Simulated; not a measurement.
# CuNi3: what a guessed cell relaxes into, part 2 of 3

Aim: relax a trial structure of CuNi3 and see where it ends.

DFT PBE, scalar-relativistic, plane waves, PAW.

**3. A loose first relaxation**

The input, input.yaml:

```yaml
crystal:
  lattice:
    - [4.21047542, 0.0, 0.0]
    - [-2.10523771, 3.64637867, 0.0]
    - [0.0, 0.0, 3.44922245]
  atoms:
    - { symbol: Cu, position: [0.0, 0.0, 0.5] }
    - { symbol: Ni, position: [0.5, 0.0, 0.0], spin: 2.0 }
    - { symbol: Ni, position: [0.0, 0.5, 0.0], spin: -2.0 }
    - { symbol: Ni, position: [0.5, 0.5, 0.0], spin: -2.0 }
basis:
  ecutwfc: 420
kpoints:
  mp_grid: { grid: [6, 6, 6] }
hamiltonian:
  xc: pbe
scf:
  occupations: { method: gaussian, width: 0.1 }
  lower_state_search: "off"
output:
  forces: true
  stress: true
  eigenvalues: true
  populations: true
magnetization:
  spin_polarized: true
relax:
  adjacent_minimum: "off"
  f_tol: 0.04
  max_steps: 70
  cell: { stress_tol: 0.4 }
```

Run with:

```sh
dft run input.yaml --threads 1 --pin off --max-ram 2560MiB --backend cpu --events-out ev --progress --plain --runs-dir out
```

Log:

```text
Warning: RAYON_NUM_THREADS=1 ignored (pool sized by the plan → 1); use --threads N
Engine: dft, aarch64-unknown-linux-gnu
Pseudopotentials: kind: paw
Pseudopotential: Cu, paw, valence charge 19, recommended cutoff 420 eV (normal), Cu.paw
Pseudopotential: Ni, paw, valence charge 18, recommended cutoff 420 eV (normal), Ni.paw
Functional definition: PBE
  parameter kappa = 0.804
  parameter beta = 0.06672455060314922
  exchange = pbe_x(kappa = kappa, mu = beta*pi^2/3)
  correlation = pbe_c(beta = beta)
Crystal: 4 atoms, lattice volume = 52.956 Å³
Basis set: ecut = 420 eV, 1049 PW (Γ), exchange–correlation on 60×60×48 points (8 copies of the dense FFT grid, shifted against one another)
Bands: 48, of which v1, the nominal top of the filled ones, is band 37 counted from 1 (36 counted from 0)
Symmetry: 8 space group operations
Space group: Cmmm (ITA 65), of the structure as read, at distance tolerance 3.8e-5 Å
Magnetic group: BNS 65.481 (UNI 579), of the structure as read, at distance tolerance 3.8e-5 Å
k-points: 52 of 216
Non-local potential: Cu, projectors of the file, l = 0: 3, l = 1: 2, l = 2: 3, l = 3: 1
Non-local potential: Ni, projectors of the file, l = 0: 3, l = 1: 2, l = 2: 3, l = 3: 1
PAW form: soft (Blöchl's): semilocal exchange-correlation on the pseudo side does not see the compensation charge
PAW one-centre angular grid: Cu, 590 points (default); XC on 64 Gauss nodes
PAW one-centre angular grid: Ni, 590 points (default); XC on 64 Gauss nodes
Initial density: superposition of atomic densities (chi_scale 0.1, normalization cell)
Starting moments: Σ|m| = 6 μB on 3 of 4 sites
Initial wavefunctions: pseudopotential atomic-orbital guess
Functional: x = pbe(κ = 0.804, μ = 0.2195149727645171), c = pbe(β = 0.06672455060314922)
SCF iter   1: F=—  HF=-24152.016400 eV  |F-HF|=—  |Δ(HF+E_count)|=         —  Δρ=4.64e-1 (↑4.64e-1 ↓4.07e-1)  dr2=2.99e2  dr2_m=1.94e1  M=-0.168 μB ∫|m|=0.666 μB  β_m=0.30  ethr=3.10e-3  ⟨swp⟩=5.6  Hψ=17912  notcnv=0  defer=76
preconditioner: auto → Kerker (q_TF=auto, 2.878 Å⁻¹)  [metal: Δε(μ)=0.001 eV  Ē_g=11.175 eV  σ=0.100 eV  W_gap=0.01  n_scr=20 (ndim 8)  ℏωp=32.7 eV  f_vac=0.000  D(μ)=10.24/eV (n_scr^D=186)]
spin=Collinear: Kerker preconditioning applied to the charge; magnetization (m = ρ↑ − ρ↓) channel mixes plain (no charge-response kernel on spin).
SCF iter   2: F=—  HF=-24157.266698 eV  |F-HF|=—  |Δ(HF+E_count)|=    5.25e0  Δρ=2.52e-1 (↑2.28e-1 ↓2.52e-1)  dr2=5.43e1  dr2_m=4.55e0  M=-1.235 μB ∫|m|=3.287 μB  β_m=0.30  ethr=3.10e-3  ⟨swp⟩=4.0  Hψ=17382  notcnv=0  defer=442
SCF iter   3: F=—  HF=-24140.850046 eV  |F-HF|=—  |Δ(HF+E_count)|=    1.64e1  Δρ=1.53e-1 (↑1.40e-1 ↓1.53e-1)  dr2=9.30e0  dr2_m=6.25e0  M=-1.040 μB ∫|m|=2.762 μB  β_m=0.30  ethr=3.10e-3  ⟨swp⟩=3.1  Hψ=13054  notcnv=0  defer=495
SCF iter   4: F=—  HF=-24138.991422 eV  |F-HF|=—  |Δ(HF+E_count)|=    1.86e0  Δρ=1.27e-1 (↑1.27e-1 ↓1.21e-1)  dr2=9.55e-1  dr2_m=6.95e0  M=-0.843 μB ∫|m|=2.611 μB  β_m=0.30  ethr=3.10e-3  ⟨swp⟩=2.9  Hψ=10568  notcnv=0  defer=523
SCF iter   5: F=—  HF=-24139.521742 eV  |F-HF|=—  |Δ(HF+E_count)|=   5.30e-1  Δρ=1.19e-1 (↑8.35e-2 ↓1.19e-1)  dr2=1.41e0  dr2_m=4.81e0  M=-1.208 μB ∫|m|=2.289 μB  β_m=0.30  ethr=1.31e-3  ⟨swp⟩=2.8  Hψ=10443  notcnv=0  defer=525
SCF iter   6: F=—  HF=-24139.771620 eV  |F-HF|=—  |Δ(HF+E_count)|=   2.50e-1  Δρ=9.40e-2 (↑9.40e-2 ↓7.03e-2)  dr2=6.29e-1  dr2_m=3.21e0  M=-0.631 μB ∫|m|=1.982 μB  β_m=0.30  ethr=1.31e-3  ⟨swp⟩=2.1  Hψ=5218  notcnv=0  defer=525
Mixer restart at iter 6: flushing history
spin-set hold released at iteration 6 (the charge has settled, or the pull on large starting moments outlasts its swing): the magnetisation degrees of freedom join the quasi-Newton model from the next iteration; the mixer history was flushed
SCF iter   7: F=—  HF=-24139.920117 eV  |F-HF|=—  |Δ(HF+E_count)|=   1.48e-1  Δρ=7.85e-2 (↑4.56e-2 ↓7.85e-2)  dr2=7.78e-1  dr2_m=1.74e0  M=-1.081 μB ∫|m|=1.952 μB  β_m=0.51  ethr=8.61e-4  ⟨swp⟩=2.5  Hψ=7621  notcnv=0  defer=515
SCF iter   8: F=—  HF=-24140.492562 eV  |F-HF|=—  |Δ(HF+E_count)|=   5.72e-1  Δρ=1.40e-1 (↑1.40e-1 ↓7.01e-2)  dr2=1.13e1  dr2_m=2.70e0  M=0.417 μB ∫|m|=1.291 μB  β_m=0.34  ethr=8.61e-4  ⟨swp⟩=3.1  Hψ=8741  notcnv=0  defer=515  recentre
SCF iter   9: F=—  HF=-24140.627854 eV  |F-HF|=—  |Δ(HF+E_count)|=   1.35e-1  Δρ=9.18e-2 (↑5.36e-2 ↓9.18e-2)  dr2=6.75e0  dr2_m=7.48e-1  M=-1.227 μB ∫|m|=1.568 μB  β_m=0.29  ethr=8.61e-4  ⟨swp⟩=3.0  Hψ=9650  notcnv=0  defer=512
SCF iter  10: F=—  HF=-24140.199549 eV  |F-HF|=—  |Δ(HF+E_count)|=   4.28e-1  Δρ=2.41e-2 (↑1.15e-2 ↓2.41e-2)  dr2=1.69e-1  dr2_m=1.16e-1  M=-0.808 μB ∫|m|=1.020 μB  β_m=0.40  ethr=8.61e-4  ⟨swp⟩=3.0  Hψ=10066  notcnv=0  defer=512
SCF iter  11: F=—  HF=-24140.214824 eV  |F-HF|=—  |Δ(HF+E_count)|=   1.53e-2  Δρ=1.36e-2 (↑1.14e-2 ↓1.36e-2)  dr2=2.63e-2  dr2_m=6.55e-2  M=-0.797 μB ∫|m|=0.896 μB  β_m=0.70  ethr=2.32e-4  ⟨swp⟩=1.9  Hψ=5765  notcnv=0  defer=515
SCF iter  12: F=—  HF=-24140.267644 eV  |F-HF|=—  |Δ(HF+E_count)|=   5.28e-2  Δρ=2.12e-2 (↑2.03e-2 ↓2.12e-2)  dr2=2.94e-1  dr2_m=1.21e-1  M=-1.082 μB ∫|m|=1.187 μB  β_m=0.85  ethr=3.60e-5  ⟨swp⟩=2.2  Hψ=7535  notcnv=0  defer=515  recentre
SCF iter  13: F=—  HF=-24140.271313 eV  |F-HF|=—  |Δ(HF+E_count)|=   3.67e-3  Δρ=1.84e-2 (↑1.84e-2 ↓1.28e-2)  dr2=1.96e-2  dr2_m=1.13e-1  M=-1.188 μB ∫|m|=1.320 μB  β_m=0.85  ethr=3.60e-5  ⟨swp⟩=2.1  Hψ=9061  notcnv=0  defer=511
SCF iter  14: F=—  HF=-24140.281853 eV  |F-HF|=—  |Δ(HF+E_count)|=   1.05e-2  Δρ=1.43e-2 (↑1.43e-2 ↓1.31e-2)  dr2=7.61e-3  dr2_m=8.59e-2  M=-1.296 μB ∫|m|=1.449 μB  β_m=0.92  ethr=2.68e-5  ⟨swp⟩=1.8  Hψ=5881  notcnv=0  defer=511
SCF iter  15: F=—  HF=-24140.294825 eV  |F-HF|=—  |Δ(HF+E_count)|=   1.30e-2  Δρ=1.54e-2 (↑1.54e-2 ↓9.93e-3)  dr2=5.23e-2  dr2_m=6.02e-2  M=-1.408 μB ∫|m|=1.580 μB  β_m=0.13  ethr=1.04e-5  ⟨swp⟩=2.0  Hψ=9089  notcnv=0  defer=511
SCF iter  16: F=—  HF=-24140.287145 eV  |F-HF|=—  |Δ(HF+E_count)|=   7.68e-3  Δρ=1.06e-2 (↑9.11e-3 ↓1.06e-2)  dr2=1.06e-2  dr2_m=4.10e-2  M=-1.432 μB ∫|m|=1.629 μB  β_m=0.46  ethr=1.04e-5  ⟨swp⟩=2.0  Hψ=9230  notcnv=0  defer=511
SCF iter  17: F=—  HF=-24140.300545 eV  |F-HF|=—  |Δ(HF+E_count)|=   1.34e-2  Δρ=5.89e-3 (↑5.89e-3 ↓3.71e-3)  dr2=2.16e-2  dr2_m=4.53e-3  M=-1.648 μB ∫|m|=1.883 μB  β_m=0.72  ethr=1.04e-5  ⟨swp⟩=2.0  Hψ=8302  notcnv=0  defer=511
SCF iter  18: F=—  HF=-24140.300340 eV  |F-HF|=—  |Δ(HF+E_count)|=   2.05e-4  Δρ=4.94e-3 (↑4.94e-3 ↓4.20e-3)  dr2=5.42e-4  dr2_m=9.89e-3  M=-1.531 μB ∫|m|=1.731 μB  β_m=0.80  ethr=1.04e-5  ⟨swp⟩=2.0  Hψ=7233  notcnv=0  defer=506
SCF iter  19: F=—  HF=-24140.301172 eV  |F-HF|=—  |Δ(HF+E_count)|=   8.32e-4  Δρ=4.79e-3 (↑2.29e-3 ↓4.79e-3)  dr2=6.87e-3  dr2_m=4.66e-3  M=-1.525 μB ∫|m|=1.732 μB  β_m=0.52  ethr=7.42e-7  ⟨swp⟩=2.0  Hψ=8327  notcnv=0  defer=506
SCF iter  20: F=—  HF=-24140.302232 eV  |F-HF|=—  |Δ(HF+E_count)|=   1.06e-3  Δρ=2.19e-3 (↑1.83e-3 ↓2.19e-3)  dr2=4.81e-3  dr2_m=5.26e-4  M=-1.636 μB ∫|m|=1.858 μB  β_m=0.55  ethr=7.42e-7  ⟨swp⟩=2.1  Hψ=8471  notcnv=0  defer=506
SCF iter  21: F=—  HF=-24140.302301 eV  |F-HF|=—  |Δ(HF+E_count)|=   6.85e-5  Δρ=8.23e-4 (↑6.99e-4 ↓8.23e-4)  dr2=4.95e-4  dr2_m=1.20e-4  M=-1.624 μB ∫|m|=1.844 μB  β_m=0.52  ethr=7.42e-7  ⟨swp⟩=2.1  Hψ=6718  notcnv=0  defer=506
SCF iter  22: F=—  HF=-24140.302311 eV  |F-HF|=—  |Δ(HF+E_count)|=   1.01e-5  Δρ=2.91e-4 (↑2.91e-4 ↓1.56e-4)  dr2=6.28e-5  dr2_m=6.08e-6  M=-1.612 μB ∫|m|=1.831 μB  β_m=0.75  ethr=6.78e-7  ⟨swp⟩=2.1  Hψ=5368  notcnv=0  defer=506
SCF iter  23: F=—  HF=-24140.302322 eV  |F-HF|=—  |Δ(HF+E_count)|=   1.12e-5  Δρ=1.39e-4 (↑1.23e-4 ↓1.39e-4)  dr2=2.59e-5  dr2_m=1.04e-6  M=-1.613 μB ∫|m|=1.833 μB  β_m=0.81  ethr=8.61e-8  ⟨swp⟩=1.0  Hψ=4562  notcnv=0  defer=506
SCF iter  24: F=—  HF=-24140.302321 eV  |F-HF|=—  |Δ(HF+E_count)|=   9.58e-7  Δρ=4.85e-5 (↑4.85e-5 ↓3.13e-5)  dr2=2.33e-6  dr2_m=1.17e-7  M=-1.612 μB ∫|m|=1.831 μB  β_m=0.74  ethr=3.55e-8  ⟨swp⟩=1.3  Hψ=4696  notcnv=0  defer=506
SCF iter  25: F=—  HF=-24140.302321 eV  |F-HF|=—  |Δ(HF+E_count)|=   8.53e-9  Δρ=4.36e-5 (↑4.36e-5 ↓3.24e-5)  dr2=2.14e-6  dr2_m=4.50e-8  M=-1.611 μB ∫|m|=1.831 μB  β_m=0.67  ethr=3.20e-9  ⟨swp⟩=2.0  Hψ=7331  notcnv=0  defer=506
SCF iter  26: F=—  HF=-24140.302321 eV  |F-HF|=—  |Δ(HF+E_count)|=   1.59e-7  Δρ=1.83e-5 (↑1.83e-5 ↓1.04e-5)  dr2=3.63e-7  dr2_m=1.72e-8  M=-1.611 μB ∫|m|=1.831 μB  β_m=0.83  ethr=2.93e-9  ⟨swp⟩=2.2  Hψ=5370  notcnv=0  defer=506
SCF iter  27: F=—  HF=-24140.302321 eV  |F-HF|=—  |Δ(HF+E_count)|=   5.25e-8  Δρ=2.92e-5 (↑2.92e-5 ↓1.68e-5)  dr2=7.33e-7  dr2_m=3.50e-8  M=-1.612 μB ∫|m|=1.831 μB  β_m=0.61  ethr=4.97e-10  ⟨swp⟩=2.0  Hψ=6571  notcnv=0  defer=506
SCF iter  28: F=—  HF=-24140.302321 eV  |F-HF|=—  |Δ(HF+E_count)|=   7.63e-8  Δρ=1.39e-5 (↑1.39e-5 ↓5.60e-6)  dr2=1.48e-7  dr2_m=1.06e-8  M=-1.611 μB ∫|m|=1.831 μB  β_m=0.72  ethr=4.97e-10  ⟨swp⟩=2.2  Hψ=6244  notcnv=0  defer=506
iter 29 did not close the SCF: its close was put off until two iterations running show no level that it waits for move by more than its bar (scf_convergence_deferred on its scf_iter line)
SCF iter  29: F=-24140.302321 eV  HF=-24140.302321 eV  |F-HF|=8.14e-8  |Δ(HF+E_count)|=   7.56e-9  Δρ=9.94e-6 (↑9.94e-6 ↓4.59e-6)  dr2=8.45e-8  dr2_m=4.20e-9  M=-1.611 μB ∫|m|=1.831 μB  β_m=0.57  ethr=1.37e-10  ⟨swp⟩=10.2  Hψ=22583  notcnv=0
iter 30 did not close the SCF: its close was put off until two iterations running show no level that it waits for move by more than its bar (scf_convergence_deferred on its scf_iter line)
SCF iter  30: F=-24140.302321 eV  HF=-24140.302321 eV  |F-HF|=9.41e-9  |Δ(HF+E_count)|=   4.29e-9  Δρ=3.06e-6 (↑3.06e-6 ↓2.11e-6)  dr2=1.04e-8  dr2_m=2.54e-10  M=-1.611 μB ∫|m|=1.831 μB  β_m=0.78  ethr=1.16e-10  ⟨swp⟩=2.3  Hψ=13066  notcnv=0
SCF iter  31: F=-24140.302321 eV  HF=-24140.302321 eV  |F-HF|=1.75e-9  |Δ(HF+E_count)|=  8.48e-10  Δρ=1.61e-6 (↑1.61e-6 ↓5.81e-7)  dr2=1.96e-9  dr2_m=1.69e-10  M=-1.611 μB ∫|m|=1.831 μB  ethr=1.43e-11  ⟨swp⟩=2.0  Hψ=11879  notcnv=0
SCF 1 converged in 31 iterations: F = -24140.302321 eV  dr2 = 1.96e-9
relax step   1: F+E_penalty+E_count = -24140.30232105 eV  Δ(F+E_penalty+E_count) = +0.000e0 eV  max|allowed force component| = 0.000e0 eV/Å  Δτ_max = 0.0000 Å  P = +16.238 GPa  Ω = 52.956 Å³  (31 SCF iters, dr2 threshold 1.00e-7 eV, accepted)
[... from here on, the SCF cycles and remarks between the steps are left out ...]
relax step   2: F+E_penalty+E_count = -24141.08271024 eV  Δ(F+E_penalty+E_count) = -7.804e-1 eV  max|allowed force component| = 1.933e-29 eV/Å  Δτ_max = 0.0000 Å  P = +6.465 GPa  Ω = 53.394 Å³  energy of the carried Pulay correction = -5.262e-4 eV  (14 SCF iters, dr2 threshold 4.00e-7 eV, accepted)
relax step   3: F+E_penalty+E_count = -24141.64703095 eV  Δ(F+E_penalty+E_count) = -5.643e-1 eV  max|allowed force component| = 1.183e-30 eV/Å  Δτ_max = 0.0000 Å  P = +0.829 GPa  Ω = 52.826 Å³  energy of the carried Pulay correction = -5.035e-4 eV  (14 SCF iters, dr2 threshold 4.00e-7 eV, accepted)
relax step   4: F+E_penalty+E_count = -24142.16192727 eV  Δ(F+E_penalty+E_count) = -5.149e-1 eV  max|allowed force component| = 1.113e-28 eV/Å  Δτ_max = 0.0000 Å  P = -2.148 GPa  Ω = 51.474 Å³  energy of the carried Pulay correction = -3.393e-5 eV  (15 SCF iters, dr2 threshold 4.00e-7 eV, accepted)
relax step   5: F+E_penalty+E_count = -24142.67141744 eV  Δ(F+E_penalty+E_count) = -5.095e-1 eV  max|allowed force component| = 1.933e-29 eV/Å  Δτ_max = 0.0000 Å  P = -3.399 GPa  Ω = 49.719 Å³  energy of the carried Pulay correction = +6.932e-4 eV  (19 SCF iters, dr2 threshold 4.00e-7 eV, accepted)
relax step   6: F+E_penalty+E_count = -24143.11283956 eV  Δ(F+E_penalty+E_count) = -4.414e-1 eV  max|allowed force component| = 1.183e-30 eV/Å  Δτ_max = 0.0000 Å  P = -1.956 GPa  Ω = 47.584 Å³  energy of the carried Pulay correction = +1.691e-3 eV  (14 SCF iters, dr2 threshold 4.00e-7 eV, accepted)
relax step   7: F+E_penalty+E_count = -24143.38543320 eV  Δ(F+E_penalty+E_count) = -2.726e-1 eV  max|allowed force component| = 1.814e-29 eV/Å  Δτ_max = 0.0000 Å  P = -1.265 GPa  Ω = 46.221 Å³  energy of the carried Pulay correction = +2.240e-3 eV  (15 SCF iters, dr2 threshold 4.00e-7 eV, accepted)
relax step   8: F+E_penalty+E_count = -24143.39416381 eV  Δ(F+E_penalty+E_count) = -8.731e-3 eV  max|allowed force component| = 2.919e-29 eV/Å  Δτ_max = 0.0000 Å  P = +0.191 GPa  Ω = 45.756 Å³  energy of the carried Pulay correction = +2.479e-3 eV  (13 SCF iters, dr2 threshold 4.00e-7 eV, accepted)
relax step   9: F+E_penalty+E_count = -24143.41549132 eV  Δ(F+E_penalty+E_count) = -2.133e-2 eV  max|allowed force component| = 5.206e-29 eV/Å  Δτ_max = 0.0000 Å  P = +1.365 GPa  Ω = 45.756 Å³  stress off target by 2.01e0 GPa  SCF on the basis re-selected at this cell (its energy is not comparable with the rows above)  (11 SCF iters)
relax step  10: F+E_penalty+E_count = -24143.41794062 eV  Δ(F+E_penalty+E_count) = -2.449e-3 eV  max|allowed force component| = 2.524e-29 eV/Å  Δτ_max = 0.0000 Å  P = +0.107 GPa  Ω = 46.080 Å³  energy of the carried Pulay correction = -1.602e-4 eV  (10 SCF iters, dr2 threshold 4.00e-7 eV, accepted)
relax step  11: F+E_penalty+E_count = -24143.41809515 eV  Δ(F+E_penalty+E_count) = -1.545e-4 eV  max|allowed force component| = 5.049e-29 eV/Å  Δτ_max = 0.0000 Å  P = +0.100 GPa  Ω = 46.080 Å³  stress off target by 1.75e-1 GPa  SCF on the basis re-selected at this cell (its energy is not comparable with the rows above)  (7 SCF iters)
basis re-selected at this cell: Δ(F+E_penalty+E_count) = -1.545e-4 eV, ΔP = -0.007 GPa vs the last step (what re-selecting the basis moved, of the pressure what is left beyond the Pulay correction that the steps carried, after the strain that the cell walked since its last selection, with what the two solves' SCF thresholds leave and, on support functions, any second-order correction that the steps lacked; it is no measure of the basis error at this ecutwfc). This SCF's stress stands 1.75e-1 GPa from its target on what of the cell is left free (relax.cell.stress_tol is 4.00e-1 GPa) and its largest allowed force component is 5.05e-29 eV/Å (relax.f_tol is 4.00e-2 eV/Å): within both
SCF converged after 7 iterations
Magnetization: -0.7661 μB (36.1169 up, 36.8831 down)
Absolute magnetization: 0.8706 μB (∫|ρ↑−ρ↓|, with the PAW one-centre terms)
Spin contamination: 0.0068 ħ² per cell (⟨S²⟩ above its minimum at these occupations)
Per-site moments (μB) at R_I (Å): [(0.002676707738712374, 0.9902914101492616), (-0.2701602269935355, 0.9709910932726977), (-0.27016416018436545, 0.9709908755610475), (-0.2701641601843655, 0.9709908755610475)]
Free energy (F): -24143.418095 eV
Harris-Foulkes:  -24143.418095 eV  (|F-HF|=1.13e-9)
Internal energy: -24143.385874 eV  (E = F + TS)
E sigma→0 (E₀):  -24143.401985 eV
Entropy (-TS):   -0.032221 eV (-8.055 meV/atom)
Fermi energy:    16.817924 eV
--- Per-component energies (eV) ---
  E_band       = -1260.560900
  E_kinetic    = 1148.082907
  E_local      = -14715.148769  (includes V_loc(G=0)·N_el)
  E_nonlocal   = 2302.718720
  E_hartree    = 6241.330817
  E_xc         = -342.747524
  E_vxc        = -441.973912  (∫ρ·V_xc dr)
  E_paw        = -6557.094545  (= ΣΔE_a)
  E_vpaw       = -2036.904423  (= ΣTr[D̂ρ^β])
  E_aug_tail   = 0.001773  (compensation charges beyond the density's cutoff)
  E_ewald      = -12220.529251
  E_smearing   = -0.032221  (= −TS)
  E_closure    = -0.000000  (closes the sum)
  Σ components = -24143.418095   (vs F -24143.418095, Δ=0.00e0)
--- Forces (eV/Å), atoms counted from 1 ---
  atom   1  Cu     0.00000000     0.00000000     0.00000000
  atom   2  Ni     0.00000000     0.00000000     0.00000000
  atom   3  Ni     0.00000000    -0.00000000     0.00000000
  atom   4  Ni     0.00000000     0.00000000     0.00000000
  max |Σ_I F_I| component: 5.05e-29 eV/Å
--- Stress (GPa, compression-positive) ---
        0.175114      -0.000000       0.000000
       -0.000000       0.175051      -0.000000
        0.000000      -0.000000      -0.050914
  P = ⅓ Tr σ = 0.0998 GPa (0.998 kbar)
--- Band table (eV; the first three rows and the last of 104) ---
  k-point 0 ↑: bands = ["-95.5835", "-85.8732", "-85.8376", "-85.8376", "-52.9398", "-52.9398", "-52.9079", "-46.5291", "-46.3595", "-46.3595", "-46.2158", "-46.2158", "-46.1907", "-46.0785", "-46.0516", "-46.0516", "8.0579", "12.1228", "12.5901", "12.5901", "13.2203", "14.2867", "14.3662", "14.3662", "14.7870", "14.7870", "15.0285", "15.0285", "15.7203", "16.4106", "16.4106", "16.6256", "16.6256", "16.6283", "16.6283", "16.8905", "16.9233", "17.0881", "17.0881", "17.4577", "22.0486", "22.7698", "22.7698", "33.7444", "34.6647", "34.6647", "35.0074", "38.4399"]
[... 3 lines left out ...]
--- Relaxed structure (9 steps of the walk, 9 accepted, 2 SCFs on fresh bases) ---
  F+E_penalty+E_count = -24143.41809515 eV   max|allowed force component| = 5.049e-29 eV/Å   (the final SCF, on the basis selected at the relaxed cell)
  cell:  # Å, volume = 46.0800 Å³
    - [4.707834548174776, 0.0, 0.0]
    - [-2.353917274087388, 4.0771055344024845, 0.0]
    - [0.0, 0.0, 2.400706448846695]
  atoms:
    - { symbol: Cu, position: [1.6405710716973062e-34, 1.1347532687532016e-36, 0.5] }
    - { symbol: Ni, position: [0.5, 1.1347532687532016e-36, 0.0] }
    - { symbol: Ni, position: [-2.7755575615628914e-17, 0.49999999999999994, 0.0] }
    - { symbol: Ni, position: [0.5, 0.49999999999999994, 0.0] }
--- Löwdin populations: 4 sites ---
  site symbol       q [e]    m [muB]
     0     Cu     18.7346    -0.0020
     1     Ni     17.8259    -0.2663
     2     Ni     17.8259    -0.2663
     3     Ni     17.8259    -0.2663
  spilling = 0.010789 (of n_electrons = 73.000000)
```

Run time: 5.1 min. Hardware: 1 thread of Arm Neoverse V1, shared host; peak memory 0.5 GiB.

Relaxation path:

```
step  E - E(step 1) (eV/cell)  largest force component (eV/Å)  pressure (GPa)  volume (Å³)
   1                   0.0000                          0.0000           16.24        52.96
   2                  -0.7804                          0.0000            6.47        53.39
   3                  -1.3447                          0.0000            0.83        52.83
   4                  -1.8596                          0.0000           -2.15        51.47
   5                  -2.3691                          0.0000           -3.40        49.72
   6                  -2.8105                          0.0000           -1.96        47.58
   7                  -3.0831                          0.0000           -1.26        46.22
   8                  -3.0918                          0.0000            0.19        45.76
   9                  -3.1132                          0.0000            1.36        45.76
  10                  -3.1156                          0.0000            0.11        46.08
  11                  -3.1158                          0.0000            0.10        46.08
```

Step 1 is the start. Steps 9, 11 each repeat the geometry before them on a plane-wave basis chosen anew, so the energy can jump there without any move.

|  | before | after | change |
| --- | --- | --- | --- |
| a (Å) | 4.210 | 4.708 | +11.8 % |
| b (Å) | 4.210 | 4.708 | +11.8 % |
| c (Å) | 3.449 | 2.401 | -30.4 % |
| volume (Å³/atom) | 13.24 | 11.52 | -13.0 % |
| shortest distance (Å) | 2.105 | 2.354 | +11.8 % |
| space group (0.01 Å) | P6/mmm | P6/mmm | same |

Per atom:

```csv
atom,moment in the atom's sphere (μB),Löwdin electrons
Cu1,0.00,18.73
Ni2,-0.27,17.83
Ni3,-0.27,17.83
Ni4,-0.27,17.83
```

The Löwdin counts miss 0.79 of the 73 electrons, which the atomic orbitals do not span, so they are no charges.

[end of part 2 of 3]
